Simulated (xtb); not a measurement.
**C3H5Se (SMILES C=CC[Se]) at GFN2-xTB**

What is the electronic atomisation energy of C3H5Se at GFN2-xTB? 

The calculation is run with xtb 6.7.1.

8 further runs of the same task are left out: 8 set aside as unsound or not needed.

### Step 1. The structure to begin with

C3H5Se: 9 atoms, total charge 0, spin state doublet. As SMILES, `C=CC[Se]`. The coordinates come from a PBE0-D4/def2-TZVP relaxation.

Bond lengths: C1–C2 1.327 Å, C2–C3 1.484 Å, C3–Se4 1.953 Å, C1–H5 1.086 Å, C1–H6 1.083 Å, C2–H7 1.087 Å, C3–H8 1.090 Å, C3–H9 1.095 Å. Some angles: C1–C2–C3 123.8°, C2–C3–Se4 110.7°, C1–C2–H7 120.1°, C3–C2–H7 116.1°, C2–C1–H5 121.5°, C2–C1–H6 121.4°, C2–C3–H8 112.3°, C2–C3–H9 111.7°, Se4–C3–H8 109.2°, Se4–C3–H9 103.9°.

### Step 2. Energy and gradient at GFN2-xTB

File xcontrol:

```
$chrg 0
$spin 1
$end
```

File coord:

```
$coord angs
     0.3439000     1.3020000    -0.4834000  C
     0.0912000     0.3636000     0.4198000  C
    -0.4293000    -0.9853000     0.0847000  C
     0.9073000    -2.3573000     0.4670000  Se
     0.1699000     1.1316000    -1.5413000  H
     0.7312000     2.2722000    -0.1965000  H
     0.2890000     0.5514000     1.4717000  H
    -0.7360000    -1.0638000    -0.9580000  H
    -1.2787000    -1.2607000     0.7188000  H
$end
```

Launch:

```bash
$ xtb coord --grad --json --gfn2 --input xcontrol > run.log
```

The program printed:

```text
* xtb version 6.7.1
[...]
          :  # basis functions                  27          :
[...]
          :  # electrons                        23          :
[...]
          :  Hamiltonian                  GFN2-xTB          :
[...]
          :  net charge                          0          :
          :  unpaired electrons                  1          :
[...]
   *** convergence criteria satisfied after 13 iterations ***
[...]
         ::                     SUMMARY                     ::
         :::::::::::::::::::::::::::::::::::::::::::::::::::::
         :: total energy             -12.080781132936 Eh    ::
         :: gradient norm              0.016405714822 Eh/a0 ::
         :: HOMO-LUMO gap              3.833070939415 eV    ::
         ::.................................................::
         :: SCC energy               -12.239356277507 Eh    ::
         :: -> isotropic ES            0.002116203823 Eh    ::
         :: -> anisotropic ES          0.001043766857 Eh    ::
         :: -> anisotropic XC          0.008201274095 Eh    ::
         :: -> dispersion             -0.004909676253 Eh    ::
         :: repulsion energy           0.158575144572 Eh    ::
         :: add. restraining           0.000000000000 Eh    ::
         :: total charge               0.000000000000 e     ::
         :::::::::::::::::::::::::::::::::::::::::::::::::::::
[...]
        12        1.4543           -0.3751498             -10.2083 (HOMO)
        13                         -0.2342870              -6.3753 (LUMO)
[...]
     #   Z          covCN         q      C6AA      α(0)
     1   6 C        2.836    -0.087    30.175     9.002
     2   6 C        2.936    -0.024    28.615     8.773
     3   6 C        3.799    -0.019    20.924     6.513
     4  34 Se       1.021    -0.121   230.778    26.621
     5   1 H        0.925     0.043     2.406     2.426
     6   1 H        0.925     0.046     2.372     2.409
     7   1 H        0.925     0.044     2.400     2.423
     8   1 H        0.925     0.059     2.213     2.326
     9   1 H        0.925     0.061     2.190     2.314
[...]
     #   Z sym  total        # sym  WBO       # sym  WBO       # sym  WBO
 ---------------------------------------------------------------------------
     1   6 C    3.984 --     2 C    1.950     5 H    0.975     6 H    0.975
     2   6 C    3.980 --     1 C    1.950     3 C    1.044     7 H    0.964
     3   6 C    3.974 --     2 C    1.044     4 Se   0.996     8 H    0.961
                             9 H    0.949
     4  34 Se   1.108 --     3 C    0.996
     5   1 H    0.998 --     1 C    0.975
     6   1 H    0.997 --     1 C    0.975
     7   1 H    0.997 --     2 C    0.964
     8   1 H    0.987 --     3 C    0.961
     9   1 H    0.986 --     3 C    0.949
 ---------------------------------------------------------------------------
[...]
molecular dipole:
                 x           y           z       tot (Debye)
 q only:       -0.380       0.417      -0.095
   full:       -0.618       0.658      -0.161       2.330
molecular quadrupole (traceless):
[...]
          | TOTAL ENERGY              -12.080781132936 Eh   |
          | GRADIENT NORM               0.016405714822 Eh/α |
          | HOMO-LUMO GAP               3.833070939415 eV   |
           -------------------------------------------------
[...]
```

Standard error:

```text
normal termination of xtb
```

It took 0.025 s on 1 thread of Intel Xeon 6975P-C (Granite Rapids), shared host.

### Step 3. The C atom: a single-point energy at GFN2-xTB

File struc.tmol:

```
$coord
      0.000000000000      0.000000000000      0.000000000000  c
$end
```

Run the same way, it converges to -1.79330 Eh (log not shown).

### Step 4. The H atom: a single-point energy at GFN2-xTB

File coord:

```
$coord angs
     0.0000000     0.0000000     0.0000000  H
$end
```

Launch:

```bash
$ xtb coord --scc -u 1 --gfn 2 | tee xtb.out
```

The program printed, cut to the lines that bear on the results:

```text
* xtb version 6.7.1
[...]
          :  # basis functions                   1          :
[...]
          :  # electrons                         1          :
[...]
          :  Hamiltonian                  GFN2-xTB          :
[...]
          :  net charge                          0          :
          :  unpaired electrons                  1          :
[...]
   *** convergence criteria satisfied after 3 iterations ***
[...]
         ::                     SUMMARY                     ::
         :::::::::::::::::::::::::::::::::::::::::::::::::::::
         :: total energy              -0.393482763936 Eh    ::
         :: gradient norm              0.000000000000 Eh/a0 ::
         :: HOMO-LUMO gap              0.000000000000 eV    ::
         ::.................................................::
         :: SCC energy                -0.393482763936 Eh    ::
         :: -> isotropic ES            0.000000000000 Eh    ::
         :: -> anisotropic ES          0.000000000000 Eh    ::
         :: -> anisotropic XC          0.000000000000 Eh    ::
         :: -> dispersion              0.000000000000 Eh    ::
         :: repulsion energy           0.000000000000 Eh    ::
         :: add. restraining           0.000000000000 Eh    ::
         :: total charge               0.000000000000 e     ::
         :::::::::::::::::::::::::::::::::::::::::::::::::::::
[...]
         1        1.0000           -0.3934828             -10.7072 (HOMO)
      -------------------------------------------------------------
[...]
molecular dipole:
                 x           y           z       tot (Debye)
 q only:        0.000       0.000       0.000
   full:        0.000       0.000       0.000       0.000
molecular quadrupole (traceless):
[...]
          | TOTAL ENERGY               -0.393482763936 Eh   |
          | GRADIENT NORM               0.000000000000 Eh/α |
          | HOMO-LUMO GAP              10.707211000000 eV   |
           -------------------------------------------------
[...]
```

Standard error:

```text
normal termination of xtb
```

Wall time 0.021 s (1 thread of Intel Xeon 6975P-C (Granite Rapids), shared host).

### Step 5. The Se atom: a single-point energy at GFN2-xTB

File .CHRG:

```
0
```

File .UHF:

```
2
```

File mol.coord:

```
$coord
      0.000000000000      0.000000000000      0.000000000000  se
$end
```

Run the same way, it converges to -3.11862 Eh (log not shown).

### Step 6. What came out

At GFN2-xTB:

```
                                quantity          value
                  molecule: total energy   -12.08078 Eh
                 molecule: dipole moment         2.33 D
   molecule: HOMO energy (partly filled)      -10.21 eV
                   molecule: LUMO energy       -6.38 eV
             molecule: dispersion energy  -12.89 kJ/mol
      molecule: largest force on an atom     0.445 eV/Å
molecule: mean polarisability (D4 model)     62.8 bohr³
                    C atom: total energy    -1.79330 Eh
                   C atom: dipole moment         0.00 D
     C atom: HOMO energy (partly filled)      -12.88 eV
                     C atom: LUMO energy      -12.88 eV
  C atom: mean polarisability (D4 model)     12.3 bohr³
                    H atom: total energy    -0.39348 Eh
                   H atom: dipole moment         0.00 D
     H atom: HOMO energy (partly filled)      -10.71 eV
  H atom: mean polarisability (D4 model)      5.0 bohr³
                   Se atom: total energy    -3.11862 Eh
                  Se atom: dipole moment         0.00 D
    Se atom: HOMO energy (partly filled)      -10.91 eV
                    Se atom: LUMO energy       -0.11 eV
 Se atom: mean polarisability (D4 model)     25.7 bohr³
           electronic atomisation energy      43.942 eV
```

What this shows: The method runs without spin polarisation, so open shells lack the exchange term that lowers high spin: such energies come out too high. The largest force (molecule) is 0.45 eV/Å: the shape isn't a stationary point for this species at this level. Taking the molecule apart into free atoms costs 43.94 eV (1013 kcal/mol), before zero-point energy and without spin-orbit coupling. Tight-binding and semi-empirical models aren't fitted to free atoms, so this value can be far from the true one.
